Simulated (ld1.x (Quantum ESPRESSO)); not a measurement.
# A TM potential for Dy, from input to tests

Task: generate the file, and judge it by its errors in other configurations, its logarithmic derivatives, its ghosts and its cutoff.

The numbers are computed with ld1.x (Quantum ESPRESSO) 7.5 (PBEsol, scalar-relativistic, spin-unpolarised reference atom).

### Step 1. Settings

The settings as typed:

- element: dysprosium (Dy, Z = 66)
- type: norm-conserving Troullier–Martins (Kleinman–Bylander form)
- frozen core: [Xe]
- valence charge: 12
- reference configuration: 4f10 5d0 6s2 6p0
- partial waves: 6s (bound): rc 3.50 bohr; 6p (bound, empty): rc 4.00 bohr; 5d (bound, empty): rc 0.70 bohr; 4f (bound): rc 0.90 bohr
- local potential: all-electron potential smoothed inside 1.25 bohr (lloc = -1)
- core correction: not asked for

The outer shells as boxes (Hund's rule for the drawing; the calculation is spin-unpolarised):

```
[Xe] core
4f [↑↓][↑↓][↑↓][↑ ][↑ ][↑ ][↑ ]
5d [  ][  ][  ][  ][  ]
6s [↑↓]
6p [  ][  ][  ]
```

### Step 2. Generation

Dy.in reads:

```
 &input
   title='Dy', zed=66., rel=1, dft='PBESOL', iswitch=3,
   config='[Xe] 4f10 5d0 6s2 6p0',
   nld=4, rlderiv=4.35, eminld=-2.0, emaxld=5.0, deld=0.02
 /
 &inputp
   pseudotype=2, tm=.true., lloc=-1, rcloc=1.25,
   nlcc=.false.,
   file_pseudopw='Dy.UPF', file_wfcaegen='ae.wfc', file_wfcncgen='nc.wfc', file_beta='beta', file_chi='chi'
 /
4
6S  1  0   2.00   0.00  3.50  3.50  0.0
6P  2  1   0.00   0.00  4.00  4.00  0.0
5D  3  2   0.00   0.00  0.70  0.70  0.0
4F  4  3  10.00   0.00  0.90  0.90  0.0
 &test
   configts(1)='4f10 5d0 6s2 6p0'
 /
```

Launch:

```
$ ld1.x < Dy.in > Dy.out
```

The output, Dy.out (without the banner and most projector matrices):

```text
     Program LD1 v.7.5
     --------------------------- All-electron run ----------------------------

     Dy
     scalar relativistic calculation

     atomic number is 66.00
     dft =PBESOL   lsd =0 sic =0 latt =0  beta=0.20 tr2=1.0E-14
     Exchange-correlation= PBESOL
                           (   1   4  10   8   0   0   0)
     mesh =1265 r(mesh) = 100.51885 a.u. xmin = -7.00 dx = 0.01250
     1 Ry =  13.60569312 eV, c = 137.03599908

     n l     nl                  e(Ry)          e(Ha)          e(eV)
     1 0     1S 1( 2.00)     -3942.5433     -1971.2716    -53641.0340
     2 0     2S 1( 2.00)      -656.5466      -328.2733     -8932.7717
     2 1     2P 1( 6.00)      -582.5863      -291.2931     -7926.4900
     3 0     3S 1( 2.00)      -146.1239       -73.0620     -1988.1171
     3 1     3P 1( 6.00)      -123.4238       -61.7119     -1679.2666
     4 0     4S 1( 2.00)       -28.8819       -14.4409      -392.9581
     4 1     4P 1( 6.00)       -21.4089       -10.7045      -291.2835
     3 2     3D 1(10.00)       -94.2315       -47.1158     -1282.0850
     5 0     5S 1( 2.00)        -3.5984        -1.7992       -48.9582
     5 1     5P 1( 6.00)        -1.8651        -0.9326       -25.3764
     4 2     4D 1(10.00)       -11.2374        -5.6187      -152.8924
     4 3     4F 1(10.00)        -0.2317        -0.1158        -3.1518
     5 2     5D 1( 0.00)        -0.0874        -0.0437        -1.1885
     6 0     6S 1( 2.00)        -0.2766        -0.1383        -3.7639
     6 1     6P 1( 0.00)        -0.0838        -0.0419        -1.1406

     final scf error:  8.7E-15 reached in  29 iterations

     Etot =  -24306.486801 Ry,  -12153.243401 Ha, -330706.600317 eV

     Ekin =   26224.062674 Ry,   13112.031337 Ha,  356796.549179 eV
     Encl =  -59494.316871 Ry,  -29747.158436 Ha, -809461.417915 eV
     Eh   =    9481.706575 Ry,    4740.853288 Ha,  129005.189943 eV
     Exc  =    -517.939179 Ry,    -258.969589 Ha,   -7046.921523 eV

     normalization and overlap integrals

     s(1S/1S) =  1.000000  <r> =   0.0211  <r2> =    0.0006  r(max) =   0.0134
     s(2S/2S) =  1.000000  <r> =   0.0898  <r2> =    0.0095  r(max) =   0.0760
     s(2P/2P) =  1.000000  <r> =   0.0795  <r2> =    0.0077  r(max) =   0.0614
     s(3S/3S) =  1.000000  <r> =   0.2346  <r2> =    0.0629  r(max) =   0.2145
     s(3P/3P) =  1.000000  <r> =   0.2335  <r2> =    0.0632  r(max) =   0.2118
     s(4S/4S) =  1.000000  <r> =   0.5300  <r2> =    0.3172  r(max) =   0.4955
     s(4P/4P) =  1.000000  <r> =   0.5618  <r2> =    0.3591  r(max) =   0.5145
     s(3D/3D) =  1.000000  <r> =   0.2121  <r2> =    0.0529  r(max) =   0.1734
     s(5S/5S) =  1.000000  <r> =   1.3009  <r2> =    1.9075  r(max) =   1.1593
     s(5P/5P) =  1.000000  <r> =   1.5468  <r2> =    2.7306  r(max) =   1.3302
     s(4D/4D) =  1.000000  <r> =   0.6099  <r2> =    0.4320  r(max) =   0.5341
     s(4F/4F) =  1.000001  <r> =   0.8816  <r2> =    1.0927  r(max) =   0.5408
     s(5D/5D) =  1.000000  <r> =   3.4808  <r2> =   15.6778  r(max) =   2.1124
     s(6S/6S) =  1.000000  <r> =   4.0953  <r2> =   19.1091  r(max) =   3.4828
     s(6P/6P) =  1.000000  <r> =   5.8782  <r2> =   40.0272  r(max) =   4.7605

     ------------------------ End of All-electron run ------------------------

     --------------------- Generating NC pseudopotential ---------------------

      Generating local potential from pseudized AE potential:
      Matching radius rcloc =   1.2500

      Local pseudo, rcloc= 1.265 Estimated cut-off energy=    15.55 Ry

      Wfc   6S  rcut= 3.527  Using Troullier-Martins method

      Wfc   6P  rcut= 3.996  Using Troullier-Martins method

      Wfc   5D  rcut= 0.694  Using Troullier-Martins method

      Wfc   4F  rcut= 0.892  Using Troullier-Martins method

     ------------------- End of pseudopotential generation -------------------

     [... the all-electron block is printed once more ...]


     Computing logarithmic derivative in   4.33454
     Message from routine run_pseudo:
     Warning: convergence not achieved

       Warning: n=3, l=2 expected 0 nodes, found 1
       Setting wfc to zero for this iteration
       (This warning will only be printed once per wavefunction)

     Computing logarithmic derivative in   4.33454
     Computing the partial wave expansion
     R is outside the sphere for l=    0 j= 0.00
     R is outside the sphere for l=    1 j= 0.00
     R is outside the sphere for l=    2 j= 0.00
     R is outside the sphere for l=    3 j= 0.00

     ---------------------- Testing the pseudopotential ----------------------

     Dy
     scalar relativistic calculation

     atomic number is 66.00   valence charge is 12.00
     dft =PBESOL   lsd =0 sic =0 latt =0  beta=0.20 tr2=1.0E-14
     mesh =1265 r(mesh) = 100.51885 xmin = -7.00 dx = 0.01250

     n l     nl             e AE (Ry)        e PS (Ry)    De AE-PS (Ry)
     4 3     4F   1(10.00)       -0.23166       -0.23148       -0.00017
     3 2     5D   1( 0.00)       -0.08735       -0.08735        0.00000
     1 0     6S   1( 2.00)       -0.27664       -0.27664        0.00000
     2 1     6P   1( 0.00)       -0.08383       -0.08383       -0.00000

     eps = 1.2E-10  iter =201

     Etot =  -24306.486801 Ry,  -12153.243401 Ha, -330706.600317 eV
     Etotps =  -116.273479 Ry,     -58.136740 Ha,   -1581.981279 eV

     Ekin =     368.525090 Ry,     184.262545 Ha,    5014.039276 eV
     Encl =    -393.340943 Ry,    -196.670471 Ha,   -5351.676163 eV
     Ehrt =     118.995364 Ry,      59.497682 Ha,    1619.014409 eV
     Ecxc =     -18.284575 Ry,      -9.142288 Ha,    -248.774319 eV
     Epseu=    -192.168415 Ry,     -96.084208 Ha,   -2614.584482 eV

     ---------------------- End of pseudopotential test ----------------------
```

Run time: 4.1 s. Hardware: 1 thread of Neoverse-V1, shared host. This counts the later configuration tests of the new file too.

All-electron and pseudo partial waves u(r) = r·R(r), from the program's wave files:

```
r (bohr)    5d AE    5d PS    6s AE   6s PS
   0.200   0.0783  -0.2504  -0.0914  0.0131
   0.400  -0.1915  -0.0752   0.1491  0.0272
   0.600  -0.1480  -0.1348   0.0151  0.0433
   0.800   0.0359   0.0359  -0.1781  0.0625
   1.000   0.2139   0.2139  -0.2481  0.0860
   1.200   0.3479   0.3479  -0.2079  0.1151
   1.400   0.4377   0.4377  -0.1066  0.1510
   1.600   0.4926   0.4926   0.0167  0.1943
   1.800   0.5223   0.5223   0.1387  0.2448
   2.000   0.5346   0.5346   0.2475  0.3007
   2.200   0.5353   0.5353   0.3383  0.3589
   2.400   0.5287   0.5287   0.4105  0.4150
   2.600   0.5175   0.5175   0.4653  0.4644
   2.800   0.5038   0.5038   0.5049  0.5036
   3.000   0.4888   0.4888   0.5316  0.5311
   3.200   0.4730   0.4730   0.5472  0.5472
   3.400   0.4567   0.4567   0.5537  0.5537
   3.600   0.4401   0.4401   0.5524  0.5524
   3.800   0.4232   0.4232   0.5447  0.5447
   4.000   0.4062   0.4062   0.5319  0.5319
   4.200   0.3891   0.3891   0.5151  0.5151
   4.400   0.3720   0.3720   0.4951  0.4951
   4.600   0.3550   0.3550   0.4728  0.4728
   4.800   0.3382   0.3382   0.4489  0.4489
   5.000   0.3215   0.3215   0.4241  0.4241
   5.200   0.3051   0.3051   0.3987  0.3987
```

[end of part 1 of 2]
